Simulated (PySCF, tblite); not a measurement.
**C₃H₇F₅GeSi: geometry, infrared bands and NMR shifts**

What infrared bands and NMR shifts should C₃H₇F₅GeSi (`FC(F)(F)C(F)(F)[C@H]([SiH3])[GeH3]`) show?

The runs use tblite 0.8.0 and PySCF 2.14.0, with density-fitted response routines of our own; the level of theory stands in each step. All values are computed, except where a source is named. Atoms count from 0, in the outputs and in this text.

## (1) Starting geometry

17 atoms, charge 0, multiplicity 1; geometry from: force field or distance geometry start.

Bonds of the start (Å): F0–C1 1.40, C1–F2 1.39, C1–F3 1.38, C1–C4 1.54, C4–F5 1.38, C4–F6 1.39, C4–C7 1.55, C7–Si8 1.87, C7–Ge9 1.97, C7–H10 1.11, Si8–H11 1.47, Si8–H12 1.47, Si8–H13 1.47, Ge9–H14 1.54, Ge9–H15 1.54, Ge9–H16 1.55.

## (2) Optimising the geometry with GFN2-xTB

The job: settings as JSON, then the geometry in Å.

```
{"job": {"kind": "relax", "xc": "GFN2-xTB", "basis": "xTB"}, "charge": 0, "multiplicity": 1}
F      3.147400    -0.443500     1.158200
C      2.101000    -0.603200     0.244100
F      1.769200    -1.949800     0.242600
F      2.556500    -0.232000    -1.010000
C      0.910700     0.264700     0.684800
F      0.382600    -0.230600     1.857900
F      1.395800     1.546000     0.918000
C     -0.194400     0.354800    -0.393300
Si    -1.512300     1.599700     0.084600
Ge    -1.111800    -1.359300    -0.697400
H      0.228600     0.688800    -1.363500
H     -2.146200     1.195100     1.353200
H     -0.912700     2.933300     0.248100
H     -2.538600     1.664000    -0.971300
H     -1.538500    -1.964100     0.657100
H     -2.369600    -1.121300    -1.562300
H     -0.174700    -2.330700    -1.460700
```

Started as:

```console
$ OMP_NUM_THREADS=1 python probes_run.py task.json out
```

One launch serves the whole session: the jobs run in the order shown.

Output:

```text
step      E/eV     max force
  0   -1014.99830    2.191
  1   -1015.27971    1.085
  2   -1015.38546    0.995
  3   -1015.41181    0.454
  4   -1015.42879    0.270
  5   -1015.43533    0.264
  6   -1015.44499    0.289
  7   -1015.45049    0.261
  8   -1015.45644    0.222
  9   -1015.45989    0.196
 10   -1015.46286    0.133
 11   -1015.46579    0.161
 12   -1015.46908    0.167
 13   -1015.47173    0.155
 14   -1015.47343    0.112
 15   -1015.47471    0.093
 16   -1015.47611    0.108
 17   -1015.47768    0.133
 18   -1015.47921    0.104
 19   -1015.48050    0.095
 20   -1015.48163    0.081
 21   -1015.48271    0.087
 22   -1015.48378    0.085
 23   -1015.48495    0.088
 24   -1015.48634    0.111
 25   -1015.48810    0.117
 26   -1015.49014    0.122
 27   -1015.49203    0.104
 28   -1015.49348    0.078
 29   -1015.49466    0.079
 30   -1015.49582    0.087
 31   -1015.49710    0.110
 32   -1015.49852    0.096
 33   -1015.50005    0.104
 34   -1015.50178    0.097
 35   -1015.50379    0.103
 36   -1015.50579    0.105
 37   -1015.50737    0.091
 38   -1015.50843    0.074
 39   -1015.50922    0.075
 40   -1015.50996    0.068
 41   -1015.51061    0.063
 42   -1015.51111    0.053
 43   -1015.51157    0.054
 44   -1015.51206    0.053
 45   -1015.51253    0.056
 46   -1015.51286    0.044
 47   -1015.51312    0.038
 48   -1015.51335    0.046
 49   -1015.51368    0.042
 50   -1015.51389    0.038
 51   -1015.51409    0.029
 52   -1015.51426    0.028
 53   -1015.51447    0.045
 54   -1015.51469    0.046
 55   -1015.51488    0.034
 56   -1015.51504    0.030
 57   -1015.51519    0.029
 58   -1015.51538    0.039
 59   -1015.51561    0.039
 60   -1015.51587    0.039
 61   -1015.51620    0.042
 62   -1015.51660    0.049
 63   -1015.51699    0.049
 64   -1015.51732    0.044
 65   -1015.51760    0.045
 66   -1015.51792    0.043
 67   -1015.51830    0.053
 68   -1015.51869    0.040
 69   -1015.51904    0.037
 70   -1015.51931    0.035
 71   -1015.51951    0.034
 72   -1015.51962    0.023
 73   -1015.51968    0.014
 74   -1015.51971    0.021
 75   -1015.51975    0.017
 76   -1015.51981    0.022
 77   -1015.51991    0.033
 78   -1015.51999    0.032
 79   -1015.52006    0.019
 80   -1015.52011    0.013
 81   -1015.52014    0.012
 82   -1015.52017    0.013
 83   -1015.52022    0.015
 84   -1015.52027    0.019
 85   -1015.52033    0.018
 86   -1015.52037    0.012
 87   -1015.52039    0.012
 88   -1015.52041    0.011
 89   -1015.52044    0.013
 90   -1015.52047    0.015
 91   -1015.52049    0.012
 92   -1015.52051    0.011
 93   -1015.52053    0.008
```

Along the way: (not every step is listed)

```
step  energy from step 0 (eV)  largest force (eV/Å)
   0                   0.0000                2.1907
   1                  -0.2814                1.0849
   2                  -0.3872                0.9947
   3                  -0.4135                0.4539
   4                  -0.4305                0.2698
   5                  -0.4370                0.2635
   6                  -0.4467                0.2894
   7                  -0.4522                0.2609
   8                  -0.4581                0.2224
  16                  -0.4778                0.1083
  24                  -0.4880                0.1110
  32                  -0.5002                0.0962
  40                  -0.5117                0.0684
  48                  -0.5150                0.0462
  56                  -0.5167                0.0297
  64                  -0.5190                0.0442
  72                  -0.5213                0.0230
  80                  -0.5218                0.0129
  88                  -0.5221                0.0112
  89                  -0.5221                0.0130
  90                  -0.5222                0.0146
  91                  -0.5222                0.0117
  92                  -0.5222                0.0111
  93                  -0.5222                0.0084
```

Close pairs (by a distance rule), those that changed most:

```
   bond  before (Å)  after (Å)  change (Å)
  F0–C1       1.399      1.327      -0.072
  C4–C7       1.547      1.489      -0.057
Ge9–H16       1.551      1.494      -0.057
Ge9–H14       1.544      1.488      -0.056
Ge9–H15       1.545      1.497      -0.048
  C1–F3       1.385      1.338      -0.047
  C1–F2       1.387      1.340      -0.047
 C7–Si8       1.875      1.919      +0.044
```

The final coordinates are the input of the step that follows.

## (3) Vibrational analysis with GFN2-xTB

The job: settings as JSON, then the geometry in Å.

```
{"job": {"kind": "ir", "xc": "GFN2-xTB", "basis": "xTB"}, "charge": 0, "multiplicity": 1}
F      3.095526    -0.468766     0.930632
C      1.958232    -0.675619     0.278892
F      1.540496    -1.914267     0.574496
F      2.236795    -0.670458    -1.029822
C      0.852150     0.347295     0.622697
F      0.335597    -0.045836     1.822834
F      1.461064     1.541990     0.869640
C     -0.210741     0.439432    -0.416334
Si    -1.568899     1.672118     0.148500
Ge    -0.917847    -1.383239    -0.736200
H      0.254025     0.818599    -1.328094
H     -2.186466     1.144864     1.363002
H     -0.925965     2.964828     0.372133
H     -2.520383     1.729218    -0.961277
H     -1.223933    -2.062224     0.551827
H     -2.192551    -1.216097    -1.502922
H      0.005901    -2.209808    -1.569915
```

Output:

```text
mode    cm-1     km/mol
  1      50.3      0.17
  2      66.3      0.68
  3     107.8      0.09
  4     121.9      1.49
  5     141.2      1.94
  6     158.1      4.17
  7     196.1      6.38
  8     213.7      6.03
  9     239.2      0.47
 10     278.7     10.58
 11     291.6      7.91
 12     344.4      0.82
 13     393.2     11.58
 14     455.1     51.58
 15     481.2      8.24
 16     515.5     11.18
 17     535.2     13.59
 18     538.4     20.66
 19     550.4      9.55
 20     566.3     67.27
 21     652.7     18.03
 22     687.8    109.34
 23     754.3    163.02
 24     758.2    215.70
 25     764.3    330.94
 26     782.3    118.02
 27     799.6     52.89
 28     803.8    153.99
 29     852.9    131.29
 30     890.5     88.90
 31     967.2    154.97
 32    1013.9    167.93
 33    1064.4    159.76
 34    1077.9    286.32
 35    1113.3    276.11
 36    1171.2    136.74
 37    1186.1    102.13
 38    1232.1     30.08
 39    2005.5    113.62
 40    2076.5    398.58
 41    2121.1    326.89
 42    2278.6    197.73
 43    2296.8    248.55
 44    2303.9    340.01
 45    2955.6     19.08
```

The strongest bands and the atoms that carry them (share of the mass-weighted mode):

```
cm⁻¹  km/mol                         atoms
 758   215.7            H12 48 %, H11 42 %
 764   330.9  H14 20 %, H16 17 %, H15 15 %
1078   286.3     C1 74 %, F2 13 %, F3 10 %
1113   276.1              C1 74 %, F0 14 %
2076   398.6            H16 50 %, H15 48 %
2121   326.9            H14 83 %, H16 10 %
2297   248.6            H11 77 %, H12 14 %
2304   340.0            H12 80 %, H11 15 %
```

## (4) Shielding tensors: PBE0/pcSseg-1

Same as in step 3 but for these lines:

```diff
@@ -1,2 +1,2 @@
-{"job": {"kind": "ir", "xc": "GFN2-xTB", "basis": "xTB"}, "charge": 0, "multiplicity": 1}
+{"job": {"kind": "nmr", "xc": "PBE0", "basis": "pcSseg-1"}, "charge": 0, "multiplicity": 1}
 F      3.095526    -0.468766     0.930632
```

Method: GIAO PBE0/pcSseg-1 NMR shielding, non-relativistic, gas phase.

Output:

```text
coarse grid: 73176 points
cycle   1  E = -2982.7172990977  dE =  7.745e-01  |g| = 1.391e+00  |ddm| = 3.800e+00
cycle   2  E = -2982.4290517934  dE =  2.882e-01  |g| = 1.958e+00  |ddm| = 1.662e+00
cycle   3  E = -2982.9572789450  dE = -5.282e-01  |g| = 1.896e-01  |ddm| = 1.091e+00
cycle   4  E = -2982.9613254103  dE = -4.046e-03  |g| = 8.026e-02  |ddm| = 1.448e-01
cycle   5  E = -2982.9621453831  dE = -8.200e-04  |g| = 1.346e-02  |ddm| = 5.909e-02
cycle   6  E = -2982.9621829241  dE = -3.754e-05  |g| = 4.237e-03  |ddm| = 1.429e-02
cycle   7  E = -2982.9621857462  dE = -2.822e-06  |g| = 8.494e-04  |ddm| = 3.403e-03
final grid: 154216 points
cycle   8  E = -2982.9621069713  dE = -9.956e-08  |g| = 1.028e-03  |ddm| = 3.239e-03
cycle   9  E = -2982.9621068654  dE =  1.059e-07  |g| = 1.386e-03  |ddm| = 1.727e-03
cycle  10  E = -2982.9621071354  dE = -2.700e-07  |g| = 1.090e-04  |ddm| = 9.098e-04
cycle  11  E = -2982.9621071377  dE = -2.306e-09  |g| = 2.514e-05  |ddm| = 1.136e-04
cycle  12  E = -2982.9621071378  dE = -6.094e-11  |g| = 4.431e-06  |ddm| = 1.569e-05
converged SCF energy = -2982.9621071378

GIAO shielding tensors (ppm)
atom      isotropic    diamagn.    paramagn.     s11        s22        s33       span
  0 F      271.489     467.671    -196.182    194.674    275.240    344.553    149.879
  1 C       57.467     244.237    -186.770     50.443     56.513     65.446     15.003
  2 F      248.417     474.951    -226.534    177.849    255.428    311.973    134.124
  3 F      262.184     475.000    -212.816    187.105    260.909    338.538    151.434
  4 C       61.288     244.672    -183.384     39.051     68.851     75.960     36.909
  5 F      293.887     476.701    -182.814    185.108    338.715    357.839    172.731
  6 F      284.416     474.300    -189.884    181.406    328.224    343.618    162.211
  7 C      175.474     259.149     -83.675    160.174    168.633    197.616     37.442
  8 Si     422.990     879.597    -456.607    401.551    412.750    454.668     53.116
  9 Ge    1542.871    2756.419   -1213.548   1462.424   1507.134   1659.055    196.631
 10 H       30.429      33.326      -2.897     26.544     28.052     36.692     10.148
 11 H       27.484      28.904      -1.419     23.621     26.206     32.626      9.005
 12 H       27.210      28.463      -1.253     22.505     25.830     33.296     10.790
 13 H       27.821      28.948      -1.127     23.660     26.161     33.642      9.983
 14 H       27.855      29.927      -2.071     21.253     23.850     38.463     17.210
 15 H       28.197      29.886      -1.689     20.563     23.566     40.463     19.900
 16 H       27.598      29.568      -1.970     19.941     24.378     38.476     18.535
```

Wall time 2 min (1 thread of Arm Neoverse N1, shared host); peak memory 1.1 GiB.

Shifts follow as δ = σ(reference) − σ, with reference shieldings (ppm) from runs at the same level and on the same kind of geometry: 1H TMS 31.72, 13C TMS 186.9, 29Si TMS 349.2, 19F CFCl3 170.9, 73Ge GeMe4 1331. The references are single molecules in the gas phase, so shifts against H2O, NH3, PH3, H3PO4 or CFCl3 are not on the usual liquid scales and can be off by tens of ppm. Atoms listed in one row are averaged.

```
        atoms                                 environment  σ (ppm)  δ (ppm)
           C1                                  CF3 carbon     57.5    129.5
           C4  fully substituted sp3 carbon bonded to 2 F     61.3    125.6
           C7                  sp3 CH bonded to Ge and Si    175.5     11.5
H11, H12, H13           hydrogen on a silicon bonded to C    27.51     4.21
H14, H15, H16         hydrogen on a germanium bonded to C    27.88     3.83
          H10   hydrogen on an sp3 CH bonded to Ge and Si    30.43     1.29
   F0, F2, F3                     fluorine of a CF3 group    260.7    -89.8
           F6                     fluorine of a CF2 group    284.4   -113.5
           F5                     fluorine of a CF2 group    293.9   -122.9
          Si8                    silicon bonded to C, 3 H    423.0    -73.8
          Ge9                  germanium bonded to C, 3 H     1543     -212
```

The run also stored atomic charges by several schemes (e):

```
     atoms  Mulliken    IAO  Hirshfeld  ESP fit
F0, F2, F3     -0.26  -0.26      -0.07    -0.16
        C1      0.85   0.78       0.24     0.51
        C4      0.44   0.53       0.15     0.23
        F5     -0.29  -0.29      -0.08    -0.15
        F6     -0.28  -0.29      -0.09    -0.16
        C7     -0.80  -0.65      -0.22    -0.40
       Si8      0.54   0.61       0.30     0.36
       Ge9      0.23   0.48       0.28     0.23
```

Mayer bond orders: F0–C1 1.04, C1–F2 0.97, C1–F3 0.99, C1–C4 0.92, C4–F5 0.92, C4–F6 0.94, C4–C7 0.98, C7–Si8 0.82, C7–Ge9 0.84.

Orbitals, density, ELF and potential are computed afterwards from the orbital file.

Frontier orbitals at PBE0/pcSseg-1, with the share of their density that lies nearest to each atom:

```
orbital  energy (eV)                                          lies on
   HOMO        -9.18                      C7 31 %; H16 18 %; H12 15 %
   LUMO         0.33  H11, H12, H13 about 14 % each; Si8 14 %; C7 9 %
```

ELF in a plane through or near 7 of the atoms.

Ten even steps from '0' (0.00) to '9' (1.00):
```
0000000000000000000000000000
0000000000000000000000000000
0000000000000000000000000000
0000000000011100002320000000
0000000000367652029997100000
0000014530484884069999400000
0000258870175772079999300000
0001577672346520244575100000
0001466742973786826713320000
0000000212666864971339872000
0000000244203665872499984000
0000002442003667521389982000
0000001320031452220002320000
0000000001781764598300000000
0000000007994222999910000000
0000000038997337999920000000
0000000002542014999500000000
0000000000000000121000000000
0000000000000000000000000000
0000000000000000000000000000
```
The map spans 11.4 Å across and 10.4 Å up, centred on the molecule. Atoms in the plane (x, y in Å): F0 (-2.9, 1.4), C1 (-2.0, 0.5), C4 (-0.6, 0.9), F6 (-0.5, 2.2), Si8 (2.2, 0.7), Ge9 (0.1, -1.8), H15 (1.3, -2.6).

On the surface of density 0.002 e/bohr³ the electrostatic potential runs from -0.56 V near F6 to 1.30 V near H10.

## (5) Summary of results

```
                                                                 quantity                      value
                                strongest single infrared mode (GFN2-xTB)      2076 cm⁻¹, 399 km/mol
                                             zero-point energy (GFN2-xTB)              55.5 kcal/mol
                                   13C shifts against TMS (PBE0/pcSseg-1)     129.5, 125.6, 11.5 ppm
   1H shifts against TMS (PBE0/pcSseg-1, means over atoms taken as alike)       4.21, 3.83, 1.29 ppm
19F shifts against CFCl3 (PBE0/pcSseg-1, means over atoms taken as alike)  -89.8, -113.5, -122.9 ppm
                                  29Si shifts against TMS (PBE0/pcSseg-1)                  -73.8 ppm
                                73Ge shifts against GeMe4 (PBE0/pcSseg-1)                   -212 ppm
                                    surface potential, least and greatest         -0.56 V and 1.30 V
```

**Reading.** Over 93 steps the energy fell by 0.522 eV; of the close pairs, F0–C1 changed most, 1.399 to 1.327 Å. All 45 modes are real, so the xTB geometry is a minimum. The strongest single mode, at 2076 cm⁻¹, moves mainly H16 and H15. GFN2-xTB is a fitted tight-binding method: band positions and strengths are rough. Its intensities can rank the bands wrongly. At PBE0/pcSseg-1: The largest span, 197 ppm, is at Ge9, where the paramagnetic term is -1214 ppm. Spin-orbit coupling is left out, which matters for shieldings and couplings at and beside the heavy atoms.
